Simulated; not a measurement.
**Co4Ru: further runs on a relaxed guess**

The task, for Co4Ru: see whether it has a gap, which orbitals make up the states near it and how charge is shared.

Method: DFT PBE, scalar-relativistic, plane waves, PAW.

1 further run of the same task is left out (set aside as unsound or not needed).

## (1) The starting structure

It takes space group I4/m (No. 87, tetragonal). The conventional cell has a = 5.651 Å, b = 5.651 Å, c = 3.554 Å, α = 90.00°, β = 90.00°, γ = 90.00°. Around Co (site symmetry m) lie 9 Co at 2.49 to 2.55 Å and 3 Ru at 2.52 to 2.53 Å. Ru (site symmetry 4/m) has 12 Co at 2.52 to 2.53 Å as nearest neighbours.

Structure file:

```cif
data_structure
_symmetry_space_group_name_H-M 'I4/m'
_symmetry_Int_Tables_number 87
_cell_length_a 5.6509
_cell_length_b 5.6509
_cell_length_c 3.5537
_cell_angle_alpha 90.000
_cell_angle_beta 90.000
_cell_angle_gamma 90.000
_cell_volume 113.48
loop_
_atom_site_label
_atom_site_type_symbol
_atom_site_symmetry_multiplicity
_atom_site_Wyckoff_symbol
_atom_site_fract_x
_atom_site_fract_y
_atom_site_fract_z
_atom_site_occupancy
Co1 Co 8 h 0.89992 0.69640 0.00000 1
Ru1 Ru 2 b 0.00000 0.00000 0.50000 1
```

The cell was relaxed beforehand at this level, from a generated guess; it is a trial structure. At a tolerance of 0.05 Å it has space group I4/m (No. 87); it has 11.35 Å³/atom, an uncorrected energy of +0.13 eV/atom over the elements.

## (2) Static run: bands, density of states and charges

Contents of input.yaml:

```yaml
crystal:
  lattice:
    - [-2.8254667026, 2.8254667026, 1.7768531875]
    - [2.8254667026, -2.8254667026, 1.7768531875]
    - [2.8254667026, 2.8254667026, -1.7768531875]
  atoms:
    - { symbol: Co, position: [0.3036014419, 0.8999179963, 0.2035194382], spin: 1.39 }
    - { symbol: Co, position: [0.1000820037, 0.3036014419, 0.4036834456], spin: 1.39 }
    - { symbol: Co, position: [0.8999179963, 0.6963985581, 0.5963165544], spin: 1.39 }
    - { symbol: Co, position: [0.6963985581, 0.1000820037, 0.7964805618], spin: 1.39 }
    - { symbol: Ru, position: [0.5, 0.5, 0.0], spin: 0.15 }
basis:
  ecutwfc: 420
kpoints:
  mp_grid: { grid: [12, 12, 12] }
  band_path:
    path:
      - [[0.0, 0.0, 0.0], [-0.5, 0.5, 0.0], [-0.5, 0.5, 0.5], [0.0, 0.0, 0.0], [-0.34886959, -0.34886959, 0.34886959]]
      - [[-0.65113041, 0.34886959, 0.65113041], [-0.5, 0.5, 0.5]]
      - [[-0.5, 0.5, 0.0], [-0.75, 0.25, 0.25], [-0.5, 0.0, 0.5], [0.0, 0.0, 0.0]]
    npoints: 14
hamiltonian:
  xc: pbe
scf:
  occupations: { method: gaussian, width: 0.1 }
  n_extra_bands: 12
output:
  forces: true
  stress: true
  eigenvalues: true
  populations: true
  dos: { projected: true, de: 0.02, nscf_kmesh: { grid: [15, 15, 15] } }
  bader: true
magnetization:
  spin_polarized: true
checkpoint:
  read: start.run
  write: ck
  compress: false
  write_wavefunctions: false
  write_every: 100000
```

On the command line:

```console
dft run input.yaml --threads 4 --pin off --max-ram 8192MiB --backend cpu --events-out ev --progress --plain --runs-dir out
```

The log of the run (excerpt; [...] marks lines left out):

```text
Warning: checkpoint.read: spin seed differs: saved 2d4a0f575ba2…, current 72aa2455bbb8…; the loaded state replaces the seed-built initial guess (but the starting_ns of a DFT+U solve that opens without the state's occupation matrices), so the run may converge into the producing seed's [...]
Warning: RAYON_NUM_THREADS=4 ignored (pool sized by the plan → 4); use --threads N
scf.n_extra_bands = 12 over 42 filled bands (N_el = 84.0): the run solves 54 bands
[...]
Pseudopotentials: kind: paw
Pseudopotential: Co, paw, valence charge 17, recommended cutoff 420 eV (normal), Co.paw
Pseudopotential: Ru, paw, valence charge 16, recommended cutoff 420 eV (normal), Ru.paw
Functional definition: PBE
[...]
Crystal: 5 atoms, lattice volume = 56.740 Å³
Basis set: ecut = 420 eV, 1109 PW (Γ), exchange–correlation on 60×60×60 points (8 copies of the dense FFT grid, shifted against one another)
Bands: 54, of which v1, the nominal top of the filled ones, is band 42 counted from 1 (41 counted from 0)
Symmetry: 8 space group operations
Space group: I4/m (ITA 87), of the structure as read, at distance tolerance 3.8e-5 Å
Magnetic group: BNS 87.75 (UNI 735), of the structure as read, at distance tolerance 3.8e-5 Å
k-points: 242 of 1728
[...]
Stability of the state it starts from, as read at its close in the collinear treatment: not read negative (Ritz values of 1 − χ₀K, real part plus size of imaginary part, from 0.81 to 1.2, by its mixing steps under the symmetry group of the SCF that read it); its run was given moments
[...]
Magnetization: 4.9997 μB (44.4998 up, 39.5002 down)
Absolute magnetization: 5.4702 μB (∫|ρ↑−ρ↓|, with the PAW one-centre terms)
Spin contamination: 0.1227 ħ² per cell (⟨S²⟩ above its minimum at these occupations)
Per-site moments (μB) at R_I (Å): [(1.2658224967874918, 1.027642907941298), (1.2658224967874918, 1.0276429079412974), (1.2658224967874914, 1.0276429079412974), (1.2658224967874914, 1.027642907941298), (0.1341399383079535, 1.038560578091533)]
Free energy (F): -26382.661815 eV
[...]
E sigma→0 (E₀):  -26382.639921 eV
Entropy (-TS):   -0.043789 eV (-8.758 meV/atom)
Fermi energy:    19.933752 eV
[...]
--- Forces (eV/Å), atoms counted from 1 ---
  atom   1  Co     0.00101357    -0.00143855     0.00000000
  atom   2  Co    -0.00143855    -0.00101357    -0.00000000
  atom   3  Co     0.00143855     0.00101357     0.00000000
  atom   4  Co    -0.00101357     0.00143855     0.00000000
  atom   5  Ru    -0.00000000    -0.00000000    -0.00000000
[...]
--- Stress (GPa, compression-positive) ---
        0.003700      -0.000000       0.000000
        0.000000       0.003700       0.000000
        0.000000       0.000000       0.002158
  P = ⅓ Tr σ = 0.0032 GPa (0.032 kbar)
--- Band table (eV; the first three rows and the last of 484) ---
[...]
--- Löwdin populations: 5 sites ---
  site symbol       q [e]    m [muB]
     0     Co     16.7124     1.2563
     1     Co     16.7124     1.2563
     2     Co     16.7124     1.2563
     3     Co     16.7124     1.2563
     4     Ru     16.2084     0.1395
  spilling = 0.011214 (of n_electrons = 84.000000)
--- Bader charges: 5 sites ---
  site symbol  charge [e]  shift [e]    m [muB]
     0     Co      0.0492     0.0015     1.2309
     1     Co      0.0492     0.0015     1.2309
     2     Co      0.0492     0.0015     1.2309
     3     Co      0.0492     0.0015     1.2309
     4     Ru     -0.1967     0.0059     0.0762
  estimated error of the sums over rays = 5.0e-4 e
```

Run time: 60 s. Hardware: 4 threads of Intel Xeon at 2.70GHz, shared host; peak memory 1.4 GiB.

start.run is the saved state of the run that this one goes on from.

Per atom:

| atom | moment in the atom's sphere (μB) | Löwdin electrons | Bader charge (e) | Bader volume (Å³) |
| --- | --- | --- | --- | --- |
| Co1 | 1.27 | 16.71 | +0.05 | 10.6 |
| Co2 | 1.27 | 16.71 | +0.05 | 10.6 |
| Co3 | 1.27 | 16.71 | +0.05 | 10.6 |
| Co4 | 1.27 | 16.71 | +0.05 | 10.6 |
| Ru5 | 0.13 | 16.21 | -0.20 | 14.3 |

The Löwdin counts miss 0.94 of the 84 electrons, which the atomic orbitals do not span, so they are no charges.

bands.tsv at the labelled points (eV, zero at the Fermi level; the bands nearest the Fermi level):

```
point  band 37 dn  band 38 dn  band 44 up  band 39 dn  band 40 dn  band 45 up  band 41 dn  band 46 up
    Γ       -0.01        0.04       -0.59        0.04        0.05        0.30        0.19        0.30
    X       -0.40       -0.34       -0.09       -0.06        0.03        0.02        0.44        0.47
    M        0.12        0.12       -0.15        0.19        0.19        0.24        0.24        0.50
    Γ       -0.01        0.04       -0.59        0.04        0.05        0.30        0.19        0.30
    Z       -0.67       -0.67       -0.51       -0.03        0.50        0.24        0.50        0.34
   Z0       -0.67       -0.67       -0.51       -0.03        0.50        0.24        0.50        0.34
    M        0.12        0.12       -0.15        0.19        0.19        0.24        0.24        0.50
    X       -0.40       -0.34       -0.09       -0.06        0.03        0.02        0.44        0.47
    P       -1.04       -0.97       -0.67       -0.97       -0.05        0.37        0.36        0.97
    N       -0.67       -0.40       -0.07       -0.31       -0.03       -0.03        0.07        0.02
    Γ       -0.01        0.04       -0.59        0.04        0.05        0.30        0.19        0.30
```

States per cell in windows of 1 eV, from dos.tsv and pdos.tsv (zero at the Fermi level):

```
from  to  total  Co 4s  Co 3d  Ru 4d
  -8  -7   0.42   0.30   0.00   0.01
  -7  -6   0.77   0.52   0.05   0.06
  -6  -5   2.37   0.84   0.71   0.63
  -5  -4   5.64   0.68   2.88   1.84
  -4  -3   6.83   0.22   4.44   1.84
  -3  -2   9.07   0.30   7.48   0.94
  -2  -1  10.19   0.27   8.68   0.87
  -1   0   8.46   0.19   6.98   1.07
   0   1   7.02   0.17   5.25   1.45
   1   2   3.37   0.30   2.03   0.75
   2   3   1.48   0.41   0.45   0.18
   3   4   1.37   0.41   0.28   0.10
   4   5   1.03   0.27   0.15   0.05
   5   6   0.96   0.18   0.09   0.04
```

Below -8 eV lie 40 or so more states.

## (3) Changing settings: ecutwfc 500 eV

Contents of input.yaml:

```yaml
crystal:
  lattice:
    - [-2.8254667026, 2.8254667026, 1.7768531875]
    - [2.8254667026, -2.8254667026, 1.7768531875]
    - [2.8254667026, 2.8254667026, -1.7768531875]
  atoms:
    - { symbol: Co, position: [0.3036014419, 0.8999179963, 0.2035194382], spin: 1.39 }
    - { symbol: Co, position: [0.1000820037, 0.3036014419, 0.4036834456], spin: 1.39 }
    - { symbol: Co, position: [0.8999179963, 0.6963985581, 0.5963165544], spin: 1.39 }
    - { symbol: Co, position: [0.6963985581, 0.1000820037, 0.7964805618], spin: 1.39 }
    - { symbol: Ru, position: [0.5, 0.5, 0.0], spin: 0.15 }
basis:
  ecutwfc: "500 eV"
kpoints:
  mp_grid: { grid: [12, 12, 12] }
hamiltonian:
  xc: pbe
scf:
  occupations: { method: gaussian, width: 0.1 }
output:
  forces: true
  eigenvalues: true
  stress: true
magnetization:
  spin_polarized: true
```

On the command line:

```console
dft run input.yaml --threads 4 --pin off --max-ram 8192MiB --backend cpu --events-out ev --progress --plain --runs-dir out
```

The log of the run:

```text
Warning: RAYON_NUM_THREADS=4 ignored (pool sized by the plan → 4); use --threads N
Engine: dft, x86_64-unknown-linux-gnu
Pseudopotentials: kind: paw
Pseudopotential: Co, paw, valence charge 17, recommended cutoff 420 eV (normal), Co.paw
Pseudopotential: Ru, paw, valence charge 16, recommended cutoff 420 eV (normal), Ru.paw
Functional definition: PBE
  parameter kappa = 0.804
  parameter beta = 0.06672455060314922
  exchange = pbe_x(kappa = kappa, mu = beta*pi^2/3)
  correlation = pbe_c(beta = beta)
Crystal: 5 atoms, lattice volume = 56.740 Å³
Basis set: ecut = 500 eV, 1423 PW (Γ), exchange–correlation on 64×64×64 points (8 copies of the dense FFT grid, shifted against one another)
Bands: 54, of which v1, the nominal top of the filled ones, is band 42 counted from 1 (41 counted from 0)
Symmetry: 8 space group operations
Space group: I4/m (ITA 87), of the structure as read, at distance tolerance 3.8e-5 Å
Magnetic group: BNS 87.75 (UNI 735), of the structure as read, at distance tolerance 3.8e-5 Å
k-points: 242 of 1728
Non-local potential: Co, projectors of the file, l = 0: 3, l = 1: 2, l = 2: 3, l = 3: 1
Non-local potential: Ru, projectors of the file, l = 0: 3, l = 1: 2, l = 2: 2, l = 3: 1
PAW form: soft (Blöchl's): semilocal exchange-correlation on the pseudo side does not see the compensation charge
PAW one-centre angular grid: Co, 590 points (default); XC on 64 Gauss nodes
PAW one-centre angular grid: Ru, 590 points (default); XC on 64 Gauss nodes
Initial density: superposition of atomic densities (chi_scale 0.1, normalization cell)
Starting moments: Σ|m| = 5.71 μB on 5 of 5 sites
Initial wavefunctions: pseudopotential atomic-orbital guess
Functional: x = pbe(κ = 0.804, μ = 0.2195149727645171), c = pbe(β = 0.06672455060314922)
SCF iter   1: F=—  HF=-26382.209166 eV  |F-HF|=—  |Δ(HF+E_count)|=         —  Δρ=8.27e-2 (↑8.27e-2 ↓4.99e-2)  dr2=8.06e0  dr2_m=3.42e-1  M=3.980 μB ∫|m|=4.486 μB  β_m=0.30  ethr=3.10e-3  ⟨swp⟩=5.8  Hψ=82388  notcnv=0  defer=287
Mixer restart at iter 1: flushing history
preconditioner: auto → Kerker (q_TF=auto, 2.913 Å⁻¹)  [metal: Δε(μ)=0.000 eV  Ē_g=7.123 eV  σ=0.100 eV  W_gap=0.00  n_scr=16 (ndim 8)  ℏωp=32.7 eV  f_vac=0.000  D(μ)=5.75/eV (n_scr^D=70)]
spin=Collinear: Kerker preconditioning applied to the charge; magnetization (m = ρ↑ − ρ↓) channel mixes plain (no charge-response kernel on spin).
SCF iter   2: F=—  HF=-26380.352168 eV  |F-HF|=—  |Δ(HF+E_count)|=    1.86e0  Δρ=3.77e-2 (↑3.77e-2 ↓2.97e-2)  dr2=3.55e0  dr2_m=7.78e-2  M=4.183 μB ∫|m|=4.716 μB  β_m=0.42  ethr=3.10e-3  ⟨swp⟩=2.4  Hψ=42923  notcnv=0  defer=1992
SCF iter   3: F=—  HF=-26381.810213 eV  |F-HF|=—  |Δ(HF+E_count)|=    1.46e0  Δρ=1.54e-2 (↑1.54e-2 ↓1.46e-2)  dr2=8.83e-1  dr2_m=1.31e-2  M=4.311 μB ∫|m|=4.820 μB  β_m=0.55  ethr=3.10e-3  ⟨swp⟩=2.5  Hψ=42068  notcnv=0  defer=1992
SCF iter   4: F=—  HF=-26382.590490 eV  |F-HF|=—  |Δ(HF+E_count)|=   7.80e-1  Δρ=1.57e-2 (↑1.57e-2 ↓7.37e-3)  dr2=2.41e-1  dr2_m=1.85e-2  M=4.489 μB ∫|m|=4.961 μB  β_m=0.74  ethr=1.05e-3  ⟨swp⟩=2.4  Hψ=38907  notcnv=0  defer=1971
SCF iter   5: F=—  HF=-26382.665311 eV  |F-HF|=—  |Δ(HF+E_count)|=   7.48e-2  Δρ=7.97e-3 (↑4.74e-3 ↓7.97e-3)  dr2=6.91e-3  dr2_m=1.89e-2  M=4.708 μB ∫|m|=5.162 μB  β_m=0.87  ethr=2.87e-4  ⟨swp⟩=2.0  Hψ=43071  notcnv=0  defer=1969
SCF iter   6: F=—  HF=-26382.672919 eV  |F-HF|=—  |Δ(HF+E_count)|=   7.61e-3  Δρ=5.92e-3 (↑5.92e-3 ↓4.81e-3)  dr2=2.90e-3  dr2_m=1.45e-2  M=4.843 μB ∫|m|=5.299 μB  β_m=0.93  ethr=8.22e-6  ⟨swp⟩=2.0  Hψ=50037  notcnv=0  defer=1941
SCF iter   7: F=—  HF=-26382.673356 eV  |F-HF|=—  |Δ(HF+E_count)|=   4.37e-4  Δρ=3.13e-3 (↑3.13e-3 ↓2.07e-3)  dr2=1.13e-2  dr2_m=1.86e-4  M=4.978 μB ∫|m|=5.444 μB  β_m=0.97  ethr=3.45e-6  ⟨swp⟩=2.1  Hψ=46098  notcnv=0  defer=1950
SCF iter   8: F=—  HF=-26382.674113 eV  |F-HF|=—  |Δ(HF+E_count)|=   7.57e-4  Δρ=7.04e-4 (↑3.08e-4 ↓7.04e-4)  dr2=7.95e-5  dr2_m=1.19e-4  M=4.988 μB ∫|m|=5.455 μB  β_m=0.95  ethr=3.45e-6  ⟨swp⟩=2.0  Hψ=42946  notcnv=0  defer=1936
SCF iter   9: F=—  HF=-26382.674247 eV  |F-HF|=—  |Δ(HF+E_count)|=   1.35e-4  Δρ=2.30e-4 (↑1.84e-4 ↓2.30e-4)  dr2=6.47e-5  dr2_m=5.98e-6  M=5.004 μB ∫|m|=5.473 μB  β_m=0.97  ethr=9.47e-8  ⟨swp⟩=2.1  Hψ=44121  notcnv=0  defer=1936
SCF iter  10: F=—  HF=-26382.674266 eV  |F-HF|=—  |Δ(HF+E_count)|=   1.81e-5  Δρ=1.26e-4 (↑1.26e-4 ↓6.59e-5)  dr2=1.28e-5  dr2_m=8.44e-7  M=5.012 μB ∫|m|=5.481 μB  β_m=0.99  ethr=7.71e-8  ⟨swp⟩=2.0  Hψ=36244  notcnv=0  defer=1936
SCF iter  11: F=—  HF=-26382.674267 eV  |F-HF|=—  |Δ(HF+E_count)|=   1.26e-6  Δρ=6.21e-5 (↑2.20e-5 ↓6.21e-5)  dr2=1.76e-6  dr2_m=7.46e-7  M=5.011 μB ∫|m|=5.480 μB  β_m=0.99  ethr=1.53e-8  ⟨swp⟩=2.0  Hψ=35513  notcnv=0  defer=1936
SCF iter  12: F=—  HF=-26382.674267 eV  |F-HF|=—  |Δ(HF+E_count)|=   1.38e-7  Δρ=1.55e-5 (↑1.55e-5 ↓9.81e-6)  dr2=1.21e-8  dr2_m=8.07e-8  M=5.013 μB ∫|m|=5.482 μB  β_m=1.00  ethr=2.09e-9  ⟨swp⟩=2.0  Hψ=36224  notcnv=0  defer=1936
SCF iter  13: F=—  HF=-26382.674267 eV  |F-HF|=—  |Δ(HF+E_count)|=   9.55e-9  Δρ=9.78e-6 (↑9.78e-6 ↓6.92e-6)  dr2=3.67e-9  dr2_m=3.58e-8  M=5.013 μB ∫|m|=5.482 μB  β_m=0.99  ethr=1.44e-11  ⟨swp⟩=2.0  Hψ=45118  notcnv=0  defer=1936
SCF iter  14: F=-26382.674267 eV  HF=-26382.674267 eV  |F-HF|=1.71e-9  |Δ(HF+E_count)|=   2.14e-9  Δρ=9.76e-7 (↑9.76e-7 ↓5.77e-7)  dr2=1.68e-9  dr2_m=4.99e-11  M=5.013 μB ∫|m|=5.482 μB  ethr=4.37e-12  ⟨swp⟩=7.2  Hψ=97218  notcnv=0
SCF 1 converged in 14 iterations: F = -26382.674267 eV  dr2 = 1.68e-9
SCF converged after 14 iterations
Magnetization: 5.0126 μB (44.5063 up, 39.4937 down)
Absolute magnetization: 5.4837 μB (∫|ρ↑−ρ↓|, with the PAW one-centre terms)
Spin contamination: 0.1229 ħ² per cell (⟨S²⟩ above its minimum at these occupations)
Per-site moments (μB) at R_I (Å): [(1.268614059410555, 1.027642907941298), (1.2686140594105535, 1.0276429079412974), (1.2686140594105542, 1.0276429079412974), (1.2686140594105548, 1.027642907941298), (0.13661497687163016, 1.038560578091533)]
Free energy (F): -26382.674267 eV
Harris-Foulkes:  -26382.674267 eV  (|F-HF|=1.71e-9)
Internal energy: -26382.630415 eV  (E = F + TS)
E sigma→0 (E₀):  -26382.652341 eV
Entropy (-TS):   -0.043852 eV (-8.770 meV/atom)
Fermi energy:    19.932507 eV
--- Per-component energies (eV) ---
  E_band       = -1002.595797
  E_kinetic    = 2330.750022
  E_local      = -12674.652113  (includes V_loc(G=0)·N_el)
  E_nonlocal   = 2158.660830
  E_hartree    = 5209.495529
  E_xc         = -827.188641
  E_vxc        = -1060.825954  (∫ρ·V_xc dr)
  E_paw        = -9520.623163  (= ΣΔE_a)
  E_vpaw       = -2175.521934  (= ΣTr[D̂ρ^β])
  E_aug_tail   = 0.000248  (compensation charges beyond the density's cutoff)
  E_ewald      = -13059.073127
  E_smearing   = -0.043852  (= −TS)
  E_closure    = -0.000000  (closes the sum)
  Σ components = -26382.674267   (vs F -26382.674267, Δ=0.00e0)
--- Forces (eV/Å), atoms counted from 1 ---
  atom   1  Co     0.00159893    -0.00095968     0.00000000
  atom   2  Co    -0.00095968    -0.00159893    -0.00000000
  atom   3  Co     0.00095968     0.00159893     0.00000000
  atom   4  Co    -0.00159893     0.00095968    -0.00000000
  atom   5  Ru     0.00000000     0.00000000    -0.00000000
  max |Σ_I F_I| component: 2.21e-29 eV/Å
--- Stress (GPa, compression-positive) ---
        0.005720      -0.000000       0.000000
        0.000000       0.005720       0.000000
        0.000000       0.000000       0.007050
  P = ⅓ Tr σ = 0.0062 GPa (0.062 kbar)
--- Band table (eV; the first three rows and the last of 484) ---
  k-point 0 ↑: bands = ["-75.8997", "-75.8532", "-75.8529", "-75.8529", "-53.0552", "-39.2516", "-39.1812", "-39.1771", "-39.1705", "-39.1705", "-39.1691", "-39.1691", "-39.1321", "-39.0566", "-39.0500", "-39.0146", "-39.0146", "-23.0698", "-23.0698", "-23.0265", "11.1079", "15.3125", "15.3179", "15.9584", "15.9584", "15.9792", "15.9792", "16.4169", "16.5032", "16.5540", "17.0202", "17.1255", "17.1255", "17.4311", "17.4311", "17.4741", "18.5352", "18.5352", "18.5695", "18.6088", "19.0659", "19.3052", "19.3085", "19.3377", "20.2301", "20.2301", "23.9384", "23.9384", "24.4380", "25.7125", "29.3585", "31.1236", "31.1236", "31.1721"]
  k-point 1 ↑: bands = ["-75.8992", "-75.8553", "-75.8528", "-75.8515", "-53.0552", "-39.2513", "-39.1904", "-39.1761", "-39.1705", "-39.1702", "-39.1686", "-39.1604", "-39.1305", "-39.0559", "-39.0508", "-39.0176", "-39.0147", "-23.0702", "-23.0697", "-23.0265", "11.1833", "15.2036", "15.2923", "15.8276", "15.9254", "15.9746", "16.0526", "16.3685", "16.4803", "16.6755", "16.8829", "17.1102", "17.4028", "17.4519", "17.4895", "17.5136", "18.4637", "18.5106", "18.5877", "18.6284", "19.1072", "19.2472", "19.3153", "19.3220", "20.2212", "20.2658", "23.0201", "23.9188", "24.9017", "26.2584", "29.1868", "30.4681", "30.9252", "31.1653"]
  k-point 2 ↑: bands = ["-75.8975", "-75.8582", "-75.8526", "-75.8506", "-53.0553", "-39.2506", "-39.2020", "-39.1743", "-39.1723", "-39.1707", "-39.1661", "-39.1463", "-39.1261", "-39.0543", "-39.0531", "-39.0260", "-39.0147", "-23.0713", "-23.0694", "-23.0263", "11.4068", "14.9792", "15.2182", "15.6097", "15.7657", "16.0241", "16.1306", "16.1854", "16.5856", "16.8267", "16.9353", "17.0853", "17.3215", "17.5140", "17.5644", "18.0595", "18.3943", "18.4647", "18.5751", "18.6402", "19.0830", "19.1668", "19.2782", "19.3872", "20.1936", "20.3432", "21.9582", "23.8226", "25.0302", "27.4648", "28.8391", "29.6211", "30.6493", "31.1871"]
  k-point 241 ↓: bands = ["-74.3419", "-74.3371", "-74.3371", "-74.3203", "-52.9292", "-37.7614", "-37.7592", "-37.7107", "-37.7107", "-37.6608", "-37.6225", "-37.5988", "-37.5988", "-37.5911", "-37.5477", "-37.5477", "-37.5202", "-22.9448", "-22.9448", "-22.8906", "14.3707", "14.6578", "15.4068", "15.4068", "15.7698", "15.7784", "16.2860", "16.2860", "17.2864", "17.3132", "18.1196", "18.5532", "18.6013", "18.6013", "19.7853", "20.0590", "20.0592", "20.0592", "20.1241", "20.1241", "20.1735", "20.1855", "21.0758", "21.0758", "21.1388", "21.2950", "21.2950", "21.5570", "21.6639", "22.7377", "31.0487", "33.6558", "33.6558", "34.1987"]
```

It took 41 s on 4 threads of Intel Xeon at 2.70GHz, shared host; peak memory 1.5 GiB.

| run | ending | energy change | pressure (GPa) | gap (eV) | abs. moment (μB) | force (eV/Å) | cycles | time |
| --- | --- | --- | --- | --- | --- | --- | --- | --- |
| step 2 | converged | 0 | 0.0 | 0.00 | 5.47 | 0.00 | - | 60 s |
| variant | converged | -2.5 meV/atom | 0.0 | 0.00 | 5.48 | 0.00 | 14 | 41 s |

Changing the cutoff moves the energy by -2.5 meV/atom. More plane waves (500 against 420 eV) lower the energy, so the reference carries about that much basis error.

## (4) What came out

```
                 quantity                 value
                      gap          none (metal)
states at the Fermi level  9.93 per eV per cell
            Bader charges  Co +0.05, Ru -0.20 e
```

In words: It comes out metallic. Of the projected weight within 0.25 eV of the Fermi level, the largest part is Co 3d (77 %). Charge transfer between the atoms is small (Bader charges up to 0.2 e). Other magnetic orders were not searched.
